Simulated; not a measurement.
**Cs2Hf3B: one candidate structure**

Aim: relax Cs2Hf3B from this start, ScCo3B2 type (P6/mmm, No. 191), and see where it ends.

Program: an electronic-structure code. Level of theory: DFT PBE, scalar-relativistic, plane waves, PAW. These are calculated values, not measurements.

**1. Starting point**

Symmetry: P6/mmm, No. 191, hexagonal system. Conventional cell: a = 6.625 Å, b = 6.625 Å, c = 4.034 Å, α = 90.00°, β = 90.00°, γ = 120.00°. Cs (site symmetry -6m2) has 6 Hf at 2.78 Å and 3 Cs at 3.82 Å and 3 B at 3.82 Å in its first shell of neighbours. Around Hf (site symmetry mmm) lie 4 Cs at 2.78 Å and 4 Hf at 3.31 Å and 4 B at 3.88 Å. Around B (site symmetry 6/mmm) lie 6 Cs at 3.82 Å and 12 Hf at 3.88 Å.

As a file:

```
CELL_PARAMETERS angstrom
6.62485 0.00000 0.00000
-3.31243 5.73729 0.00000
0.00000 0.00000 4.03399
ATOMIC_POSITIONS crystal
Cs 0.33333 0.66667 0.00000
Cs 0.66667 0.33333 0.00000
Hf 0.50000 0.00000 0.50000
Hf 0.50000 0.50000 0.50000
Hf 0.00000 0.50000 0.50000
B 0.00000 0.00000 0.00000
```

**2. Quick check of gap, pressure and forces**

input.yaml

```yaml
crystal:
  lattice:
    - [6.6248529231, 0.0, 0.0]
    - [-3.3124264616, 5.7372909277, 0.0]
    - [0.0, 0.0, 4.0339914106]
  atoms:
    - { symbol: Cs, position: [0.3333333333, 0.6666666667, 0.0] }
    - { symbol: Cs, position: [0.6666666667, 0.3333333333, 0.0] }
    - { symbol: Hf, position: [0.5, 0.0, 0.5] }
    - { symbol: Hf, position: [0.5, 0.5, 0.5] }
    - { symbol: Hf, position: [0.0, 0.5, 0.5] }
    - { symbol: B, position: [0.0, 0.0, 0.0] }
basis:
  ecutwfc: 420
kpoints:
  mp_grid: { grid: [3, 3, 4] }
hamiltonian:
  xc: pbe
scf:
  occupations: { method: gaussian, width: 0.1 }
  lower_state_search: "off"
output:
  forces: true
  stress: true
  eigenvalues: true
```

Command:

```console
$ dft run input.yaml --threads 1 --pin off --max-ram 2560MiB --backend cpu --events-out ev --progress --plain --runs-dir out
```

What it wrote, shortened:

```text
Warning: RAYON_NUM_THREADS=1 ignored (pool sized by the plan → 1); use --threads N
[...]
Pseudopotentials: kind: paw
Pseudopotential: Cs, paw, valence charge 9, recommended cutoff 420 eV (normal), Cs.paw
Pseudopotential: Hf, paw, valence charge 26, recommended cutoff 420 eV (normal), Hf.paw
Pseudopotential: B, paw, valence charge 3, recommended cutoff 420 eV (normal), B.paw
Functional definition: PBE
[...]
Crystal: 6 atoms, lattice volume = 153.327 Å³
Basis set: ecut = 420 eV, 2965 PW (Γ), exchange–correlation on 90×90×54 points (8 copies of the dense FFT grid, shifted against one another)
Bands: 60, of which v1, the nominal top of the filled ones, is band 50 counted from 1 (49 counted from 0)
Symmetry: 24 space group operations
Space group: P6/mmm (ITA 191), of the structure as read, at distance tolerance 5.4e-5 Å
k-points: 9 of 36
[...]
SCF iter   1: F=—  HF=-58642.959976 eV  |F-HF|=—  |Δ(HF+E_count)|=         —  Δρ=2.07e-2  dr2=2.27e0  ethr=1.77e-3  ⟨swp⟩=5.9  Hψ=1885  notcnv=0
[...]
SCF iter   9: F=-58642.605338 eV  HF=-58642.605338 eV  |F-HF|=1.40e-8  |Δ(HF+E_count)|=   1.04e-7  Δρ=3.30e-6  dr2=2.82e-8  ethr=1.01e-10  ⟨swp⟩=9.4  Hψ=2337  notcnv=0
[...]
SCF converged after 9 iterations
Free energy (F): -58642.605338 eV
[...]
E sigma→0 (E₀):  -58642.587454 eV
Entropy (-TS):   -0.035766 eV (-5.961 meV/atom)
Fermi energy:    13.263179 eV
[...]
--- Forces (eV/Å), atoms counted from 1 ---
  atom   1  Cs     0.00000000     0.00000000    -0.00000000
  atom   2  Cs     0.00000000    -0.00000000     0.00000000
  atom   3  Hf     0.00000000     0.00000000    -0.00000000
  atom   4  Hf     0.00000000    -0.00000000    -0.00000000
  atom   5  Hf     0.00000000     0.00000000     0.00000000
  atom   6  B     -0.00000000     0.00000000     0.00000000
[...]
--- Stress (GPa, compression-positive) ---
        1.331465      -0.000000       0.000000
       -0.000000       1.331465       0.000000
        0.000000       0.000000      20.408745
  P = ⅓ Tr σ = 7.6906 GPa (76.906 kbar)
--- Band table (eV; the first three rows and the last of 9) ---
[...]
```

Wall time 7.5 s (1 thread of Arm Neoverse V1, shared host); peak memory 0.44 GiB.

The probe gives pressure 7.7 GPa, largest force 0.00 eV/Å, gap on this mesh none (metal). With stress or forces this large, a rough relaxation on a coarse mesh goes ahead of the careful one.

**3. Rough relaxation on the coarse mesh**

Edit input.yaml of step 2 so:

```diff
@@ -25 +25,6 @@
   eigenvalues: true
+relax:
+  adjacent_minimum: "off"
+  f_tol: 0.04
+  max_steps: 70
+  cell: { stress_tol: 0.4 }
```

Command:

```console
$ dft run input.yaml --threads 1 --pin off --max-ram 2560MiB --backend cpu --events-out ev --progress --plain --runs-dir out
```

What it wrote:

```text
Warning: RAYON_NUM_THREADS=1 ignored (pool sized by the plan → 1); use --threads N
Engine: dft, aarch64-unknown-linux-gnu
[... 5 set-up lines as earlier in the session ...]
  parameter kappa = 0.804
  parameter beta = 0.06672455060314922
  exchange = pbe_x(kappa = kappa, mu = beta*pi^2/3)
  correlation = pbe_c(beta = beta)
Crystal: 6 atoms, lattice volume = 153.327 Å³
Basis set: ecut = 420 eV, 2965 PW (Γ), exchange–correlation on 90×90×54 points (8 copies of the dense FFT grid, shifted against one another)
Bands: 60, of which v1, the nominal top of the filled ones, is band 50 counted from 1 (49 counted from 0)
[... 2 set-up lines as earlier in the session ...]
k-points: 9 of 36
Non-local potential: Cs, projectors of the file, l = 0: 3, l = 1: 2, l = 2: 2, l = 3: 2
Non-local potential: Hf, projectors of the file, l = 0: 3, l = 1: 2, l = 2: 2, l = 3: 3
Non-local potential: B, projectors of the file, l = 0: 2, l = 1: 2, l = 2: 1
PAW form: soft (Blöchl's): semilocal exchange-correlation on the pseudo side does not see the compensation charge
PAW one-centre angular grid: Cs, 194 points (default); XC on 64 Gauss nodes
PAW one-centre angular grid: Hf, 590 points (default); XC on 64 Gauss nodes
PAW one-centre angular grid: B, 110 points (default); XC on 64 Gauss nodes
Initial density: superposition of atomic densities (neutral atoms: chi_scale 0, normalization atom), corrected by the library's trained network
Initial wavefunctions: pseudopotential atomic-orbital guess
Functional: x = pbe(κ = 0.804, μ = 0.2195149727645171), c = pbe(β = 0.06672455060314922)
SCF iter   1: F=—  HF=-58642.959977 eV  |F-HF|=—  |Δ(HF+E_count)|=         —  Δρ=2.07e-2  dr2=2.27e0  ethr=1.77e-3  ⟨swp⟩=5.9  Hψ=1885  notcnv=0
preconditioner: auto → LDOS  [insulator: Δε(μ)=0.142 eV  Ē_g=11.639 eV  σ=0.100 eV  W_gap=0.60  n_scr=44 (ndim 8)  ℏωp=26.0 eV  f_vac=0.016  D(μ)=3.36/eV (n_scr^D=26)  ε∞_Penn≈6.0  β→1.0]
SCF iter   2: F=—  HF=-58643.055742 eV  |F-HF|=—  |Δ(HF+E_count)|=   9.58e-2  Δρ=2.25e-2  dr2=3.23e0  ethr=1.77e-3  ⟨swp⟩=3.0  Hψ=815  notcnv=0  defer=24
SCF iter   3: F=—  HF=-58642.618019 eV  |F-HF|=—  |Δ(HF+E_count)|=   4.38e-1  Δρ=4.37e-3  dr2=7.57e-2  ethr=1.77e-3  ⟨swp⟩=2.0  Hψ=727  notcnv=0  defer=30
SCF iter   4: F=—  HF=-58642.613597 eV  |F-HF|=—  |Δ(HF+E_count)|=   4.42e-3  Δρ=2.22e-3  dr2=6.80e-3  ethr=7.65e-5  ⟨swp⟩=2.0  Hψ=928  notcnv=0  defer=30
SCF iter   5: F=—  HF=-58642.605898 eV  |F-HF|=—  |Δ(HF+E_count)|=   7.70e-3  Δρ=1.12e-3  dr2=5.29e-3  ethr=6.87e-6  ⟨swp⟩=2.1  Hψ=955  notcnv=0  defer=30
SCF iter   6: F=—  HF=-58642.605336 eV  |F-HF|=—  |Δ(HF+E_count)|=   5.62e-4  Δρ=3.32e-4  dr2=3.75e-4  ethr=5.34e-6  ⟨swp⟩=3.0  Hψ=877  notcnv=0  defer=30
SCF iter   7: F=—  HF=-58642.605338 eV  |F-HF|=—  |Δ(HF+E_count)|=   1.70e-6  Δρ=8.16e-5  dr2=9.16e-6  ethr=3.79e-7  ⟨swp⟩=2.0  Hψ=558  notcnv=0  defer=30
SCF iter   8: F=—  HF=-58642.605338 eV  |F-HF|=—  |Δ(HF+E_count)|=   4.92e-7  Δρ=1.53e-5  dr2=4.87e-7  ethr=9.25e-9  ⟨swp⟩=2.0  Hψ=738  notcnv=0  defer=30
SCF iter   9: F=-58642.605338 eV  HF=-58642.605338 eV  |F-HF|=1.39e-8  |Δ(HF+E_count)|=   1.04e-7  Δρ=3.29e-6  dr2=2.79e-8  ethr=1.01e-10  ⟨swp⟩=10.3  Hψ=2355  notcnv=0
SCF 1 converged in 9 iterations: F = -58642.605338 eV  dr2 = 2.79e-8
relax step   1: F+E_penalty+E_count = -58642.60533759 eV  Δ(F+E_penalty+E_count) = +0.000e0 eV  max|allowed force component| = 9.252e-18 eV/Å  Δτ_max = 0.0000 Å  P = +7.691 GPa  Ω = 153.327 Å³  (9 SCF iters, dr2 threshold 1.00e-7 eV, accepted)
[... from here on, the SCF cycles and remarks between the steps are left out ...]
relax step   2: F+E_penalty+E_count = -58643.49603460 eV  Δ(F+E_penalty+E_count) = -8.907e-1 eV  max|allowed force component| = 1.156e-17 eV/Å  Δτ_max = 0.0000 Å  P = +4.195 GPa  Ω = 161.213 Å³  energy of the carried Pulay correction = -1.253e-3 eV  (7 SCF iters, dr2 threshold 6.00e-7 eV, accepted)
relax step   3: F+E_penalty+E_count = -58644.27691286 eV  Δ(F+E_penalty+E_count) = -7.809e-1 eV  max|allowed force component| = 1.503e-17 eV/Å  Δτ_max = 0.0000 Å  P = +3.103 GPa  Ω = 164.651 Å³  energy of the carried Pulay correction = -1.736e-3 eV  (8 SCF iters, dr2 threshold 6.00e-7 eV, accepted)
relax step   4: F+E_penalty+E_count = -58645.16487050 eV  Δ(F+E_penalty+E_count) = -8.880e-1 eV  max|allowed force component| = 2.930e-17 eV/Å  Δτ_max = 0.0000 Å  P = +2.866 GPa  Ω = 166.718 Å³  energy of the carried Pulay correction = -1.988e-3 eV  (8 SCF iters, dr2 threshold 6.00e-7 eV, accepted)
relax step   5: F+E_penalty+E_count = -58646.13394412 eV  Δ(F+E_penalty+E_count) = -9.691e-1 eV  max|allowed force component| = 2.506e-17 eV/Å  Δτ_max = 0.0000 Å  P = +2.462 GPa  Ω = 167.570 Å³  energy of the carried Pulay correction = -2.045e-3 eV  (7 SCF iters, dr2 threshold 6.00e-7 eV, accepted)
relax step   6: F+E_penalty+E_count = -58646.97665685 eV  Δ(F+E_penalty+E_count) = -8.427e-1 eV  max|allowed force component| = 1.388e-17 eV/Å  Δτ_max = 0.0000 Å  P = +2.081 GPa  Ω = 167.526 Å³  energy of the carried Pulay correction = -1.959e-3 eV  (8 SCF iters, dr2 threshold 6.00e-7 eV, accepted)
relax step   7: F+E_penalty+E_count = -58647.56336213 eV  Δ(F+E_penalty+E_count) = -5.867e-1 eV  max|allowed force component| = 1.735e-17 eV/Å  Δτ_max = 0.0000 Å  P = +1.858 GPa  Ω = 167.209 Å³  energy of the carried Pulay correction = -1.830e-3 eV  (7 SCF iters, dr2 threshold 6.00e-7 eV, accepted)
relax step   8: F+E_penalty+E_count = -58647.87042865 eV  Δ(F+E_penalty+E_count) = -3.071e-1 eV  max|allowed force component| = 6.168e-18 eV/Å  Δτ_max = 0.0000 Å  P = +0.969 GPa  Ω = 169.359 Å³  energy of the carried Pulay correction = -2.084e-3 eV  (8 SCF iters, dr2 threshold 6.00e-7 eV, accepted)
relax step   9: F+E_penalty+E_count = -58647.92510375 eV  Δ(F+E_penalty+E_count) = -5.468e-2 eV  max|allowed force component| = 1.388e-17 eV/Å  Δτ_max = 0.0000 Å  P = -0.761 GPa  Ω = 173.925 Å³  energy of the carried Pulay correction = -2.700e-3 eV  (8 SCF iters, dr2 threshold 6.00e-7 eV, accepted)
relax step  10: F+E_penalty+E_count = -58647.93528591 eV  Δ(F+E_penalty+E_count) = -1.018e-2 eV  max|allowed force component| = 1.503e-17 eV/Å  Δτ_max = 0.0000 Å  P = +0.094 GPa  Ω = 171.311 Å³  energy of the carried Pulay correction = -2.325e-3 eV  (7 SCF iters, dr2 threshold 6.00e-7 eV, accepted)
relax step  11: F+E_penalty+E_count = -58648.38222058 eV  Δ(F+E_penalty+E_count) = -4.469e-1 eV  max|allowed force component| = 1.773e-17 eV/Å  Δτ_max = 0.0000 Å  P = +2.787 GPa  Ω = 171.311 Å³  stress off target by 7.39e0 GPa  SCF on the basis re-selected at this cell (its energy is not comparable with the rows above)  (7 SCF iters)
relax step  12: F+E_penalty+E_count = -58648.62878223 eV  Δ(F+E_penalty+E_count) = -2.466e-1 eV  max|allowed force component| = 3.084e-17 eV/Å  Δτ_max = 0.0000 Å  P = +2.008 GPa  Ω = 178.172 Å³  energy of the carried Pulay correction = -8.679e-4 eV  (7 SCF iters, dr2 threshold 6.00e-7 eV, accepted)
relax step  13: F+E_penalty+E_count = -58648.82120719 eV  Δ(F+E_penalty+E_count) = -1.924e-1 eV  max|allowed force component| = 2.737e-17 eV/Å  Δτ_max = 0.0000 Å  P = +1.500 GPa  Ω = 184.694 Å³  energy of the carried Pulay correction = -1.900e-3 eV  (7 SCF iters, dr2 threshold 6.00e-7 eV, accepted)
relax step  14: F+E_penalty+E_count = -58648.98402010 eV  Δ(F+E_penalty+E_count) = -1.628e-1 eV  max|allowed force component| = 3.469e-18 eV/Å  Δτ_max = 0.0000 Å  P = +1.280 GPa  Ω = 190.620 Å³  energy of the carried Pulay correction = -3.028e-3 eV  (7 SCF iters, dr2 threshold 6.00e-7 eV, accepted)
relax step  15: F+E_penalty+E_count = -58649.15216997 eV  Δ(F+E_penalty+E_count) = -1.681e-1 eV  max|allowed force component| = 2.313e-17 eV/Å  Δτ_max = 0.0000 Å  P = +1.156 GPa  Ω = 195.376 Å³  energy of the carried Pulay correction = -4.062e-3 eV  (8 SCF iters, dr2 threshold 6.00e-7 eV, accepted)
relax step  16: F+E_penalty+E_count = -58649.27216713 eV  Δ(F+E_penalty+E_count) = -1.200e-1 eV  max|allowed force component| = 3.662e-17 eV/Å  Δτ_max = 0.0000 Å  P = +0.894 GPa  Ω = 200.017 Å³  energy of the carried Pulay correction = -5.171e-3 eV  (9 SCF iters, dr2 threshold 6.00e-7 eV, accepted)
relax step  17: F+E_penalty+E_count = -58649.33233404 eV  Δ(F+E_penalty+E_count) = -6.017e-2 eV  max|allowed force component| = 6.939e-18 eV/Å  Δτ_max = 0.0000 Å  P = +0.173 GPa  Ω = 206.888 Å³  energy of the carried Pulay correction = -6.807e-3 eV  (8 SCF iters, dr2 threshold 6.00e-7 eV, accepted)
relax step  18: F+E_penalty+E_count = -58649.34265524 eV  Δ(F+E_penalty+E_count) = -1.032e-2 eV  max|allowed force component| = 1.426e-17 eV/Å  Δτ_max = 0.0000 Å  P = +0.057 GPa  Ω = 209.102 Å³  energy of the carried Pulay correction = -7.279e-3 eV  (7 SCF iters, dr2 threshold 6.00e-7 eV, accepted)
relax step  19: F+E_penalty+E_count = -58649.40197575 eV  Δ(F+E_penalty+E_count) = -5.932e-2 eV  max|allowed force component| = 2.390e-17 eV/Å  Δτ_max = 0.0000 Å  P = +0.466 GPa  Ω = 209.102 Å³  stress off target by 1.18e0 GPa  SCF on the basis re-selected at this cell (its energy is not comparable with the rows above)  (8 SCF iters)
relax step  20: F+E_penalty+E_count = -58649.43158138 eV  Δ(F+E_penalty+E_count) = -2.961e-2 eV  max|allowed force component| = 1.465e-17 eV/Å  Δτ_max = 0.0000 Å  P = +0.164 GPa  Ω = 214.643 Å³  energy of the carried Pulay correction = -6.041e-4 eV  (8 SCF iters, dr2 threshold 6.00e-7 eV, accepted)
relax step  21: F+E_penalty+E_count = -58649.44264735 eV  Δ(F+E_penalty+E_count) = -1.107e-2 eV  max|allowed force component| = 1.118e-17 eV/Å  Δτ_max = 0.0000 Å  P = +0.064 GPa  Ω = 219.469 Å³  energy of the carried Pulay correction = -1.187e-3 eV  (8 SCF iters, dr2 threshold 6.00e-7 eV, accepted)
relax step  22: F+E_penalty+E_count = -58649.44379975 eV  Δ(F+E_penalty+E_count) = -1.152e-3 eV  max|allowed force component| = 5.782e-18 eV/Å  Δτ_max = 0.0000 Å  P = +0.061 GPa  Ω = 219.469 Å³  stress off target by 9.08e-2 GPa  SCF on the basis re-selected at this cell (its energy is not comparable with the rows above)  (6 SCF iters)
basis re-selected at this cell: Δ(F+E_penalty+E_count) = -1.152e-3 eV, ΔP = -0.003 GPa vs the last step (what re-selecting the basis moved, of the pressure what is left beyond the Pulay correction that the steps carried, after the strain that the cell walked since its last selection, with what the two solves' SCF thresholds leave and, on support functions, any second-order correction that the steps lacked; it is no measure of the basis error at this ecutwfc). The dense FFT grid was sized anew with the basis: this SCF ran on 40×40×50 points, the steps before it on 40×40×48, so part of this shift can come from that change (see relax.cell in the input reference). This SCF's stress stands 9.08e-2 GPa from its target on what of the cell is left free (relax.cell.stress_tol is 4.00e-1 GPa) and its largest allowed force component is 5.78e-18 eV/Å (relax.f_tol is 4.00e-2 eV/Å): within both
SCF converged after 6 iterations
Free energy (F): -58649.443800 eV
Harris-Foulkes:  -58649.443800 eV  (|F-HF|=8.73e-11)
Internal energy: -58649.380067 eV  (E = F + TS)
E sigma→0 (E₀):  -58649.411934 eV
Entropy (-TS):   -0.063732 eV (-10.622 meV/atom)
Fermi energy:    8.619832 eV
--- Per-component energies (eV) ---
  E_band       = -835.763218
  E_kinetic    = 1591.214088
  E_local      = -26989.158478  (includes V_loc(G=0)·N_el)
  E_nonlocal   = -3656.665686
  E_hartree    = 12537.365309
  E_xc         = -1272.080443
  E_vxc        = -1077.525806  (∫ρ·V_xc dr)
  E_paw        = -30994.779283  (= ΣΔE_a)
  E_vpaw       = 4221.642493  (= ΣTr[D̂ρ^β])
  E_aug_tail   = -0.000007  (compensation charges beyond the density's cutoff)
  E_ewald      = -9865.275567
  E_smearing   = -0.063732  (= −TS)
  E_closure    = 0.000000  (closes the sum)
  Σ components = -58649.443800   (vs F -58649.443800, Δ=0.00e0)
--- Forces (eV/Å), atoms counted from 1 ---
  atom   1  Cs    -0.00000000    -0.00000000     0.00000000
  atom   2  Cs     0.00000000     0.00000000     0.00000000
  atom   3  Hf    -0.00000000     0.00000000     0.00000000
  atom   4  Hf     0.00000000    -0.00000000     0.00000000
  atom   5  Hf    -0.00000000     0.00000000     0.00000000
  atom   6  B     -0.00000000    -0.00000000     0.00000000
  max |Σ_I F_I| component: 6.94e-18 eV/Å
--- Stress (GPa, compression-positive) ---
        0.090808      -0.000000       0.000000
       -0.000000       0.090808       0.000000
        0.000000       0.000000       0.001419
  P = ⅓ Tr σ = 0.0610 GPa (0.610 kbar)
--- Band table (eV; the first three rows and the last of 9) ---
  k-point 0: bands = ["-53.8716", "-53.8009", "-53.8009", "-22.8760", "-22.7237", "-22.6990", "-22.6990", "-22.5985", "-22.5985", "-22.2377", "-21.8934", "-21.8934", "-14.1799", "-13.5264", "-3.9138", "-3.9068", "-3.9068", "-3.8997", "-3.8997", "-3.8922", "-3.8384", "-3.8087", "-3.8087", "-3.8047", "-3.8047", "-3.7989", "-3.7890", "-3.7610", "-3.7540", "-3.7540", "-3.7485", "-3.7485", "-3.7122", "-3.7122", "-3.6835", "-1.7458", "-1.7458", "-1.1182", "-0.3869", "-0.0289", "-0.0289", "3.0596", "3.7996", "6.9444", "7.1727", "7.1727", "7.3865", "8.1164", "8.5766", "8.5766", "8.6449", "8.6854", "8.6854", "9.9855", "9.9855", "10.2711", "10.8421", "10.8421", "11.0059", "11.8527"]
[... 3 lines left out ...]
--- Relaxed structure (19 steps of the walk, 19 accepted, 3 SCFs on fresh bases) ---
  F+E_penalty+E_count = -58649.44379975 eV   max|allowed force component| = 5.782e-18 eV/Å   (the final SCF, on the basis selected at the relaxed cell)
  cell:  # Å, volume = 219.4687 Å³
    - [5.91676985676709, 2.57822009208458e-11, -2.264649370854267e-33]
    - [-2.9583849284058723, 5.124073004293423, -1.7579294620762218e-33]
    - [-7.983600253923045e-34, -1.6451055068689915e-33, 7.2388994367827895]
  atoms:
    - { symbol: Cs, position: [0.33333333333333337, 0.6666666666666667, -3.390375627820099e-35] }
    - { symbol: Cs, position: [0.6666666666666669, 0.3333333333333333, 1.3217135614996431e-35] }
    - { symbol: Hf, position: [0.5, 4.03896944000292e-28, 0.4999999999999999] }
    - { symbol: Hf, position: [0.5, 0.5, 0.4999999999999999] }
    - { symbol: Hf, position: [5.551115123125783e-17, 0.5, 0.4999999999999999] }
    - { symbol: B, position: [-1.200242404892876e-35, 7.772944412757768e-36, -2.7570720840708333e-35] }
```

It took 3.2 min on 1 thread of Arm Neoverse V1, shared host; peak memory 0.52 GiB.

Step by step:

```
step  energy from step 1 (eV/cell)  largest force component (eV/Å)  pressure (GPa)  volume (Å³)
   1                        0.0000                          0.0000            7.69       153.33
   2                       -0.8907                          0.0000            4.19       161.21
   3                       -1.6716                          0.0000            3.10       164.65
   4                       -2.5595                          0.0000            2.87       166.72
   5                       -3.5286                          0.0000            2.46       167.57
   6                       -4.3713                          0.0000            2.08       167.53
   7                       -4.9580                          0.0000            1.86       167.21
   8                       -5.2651                          0.0000            0.97       169.36
   9                       -5.3198                          0.0000           -0.76       173.93
  10                       -5.3299                          0.0000            0.09       171.31
  11                       -5.7769                          0.0000            2.79       171.31
  12                       -6.0234                          0.0000            2.01       178.17
  13                       -6.2159                          0.0000            1.50       184.69
  14                       -6.3787                          0.0000            1.28       190.62
  15                       -6.5468                          0.0000            1.16       195.38
  16                       -6.6668                          0.0000            0.89       200.02
  17                       -6.7270                          0.0000            0.17       206.89
  18                       -6.7373                          0.0000            0.06       209.10
  19                       -6.7966                          0.0000            0.47       209.10
  20                       -6.8262                          0.0000            0.16       214.64
  21                       -6.8373                          0.0000            0.06       219.47
  22                       -6.8385                          0.0000            0.06       219.47
```

Step 1 is the start. Steps 11, 19, 22 each repeat the geometry before them on a plane-wave basis chosen anew, so the energy can jump there without any move.

|  | before | after | change |
| --- | --- | --- | --- |
| a (Å) | 6.625 | 5.917 | -10.7 % |
| b (Å) | 6.625 | 5.917 | -10.7 % |
| c (Å) | 4.034 | 7.239 | +79.4 % |
| volume (Å³/atom) | 25.55 | 36.58 | +43.1 % |
| shortest distance (Å) | 2.780 | 2.958 | +6.4 % |
| space group (0.01 Å) | P6/mmm | P6/mmm | same |

Forces and stress were held to the start's 24 operations: a distortion of lower symmetry was not tested.

(Continued in part 2 of 2.)
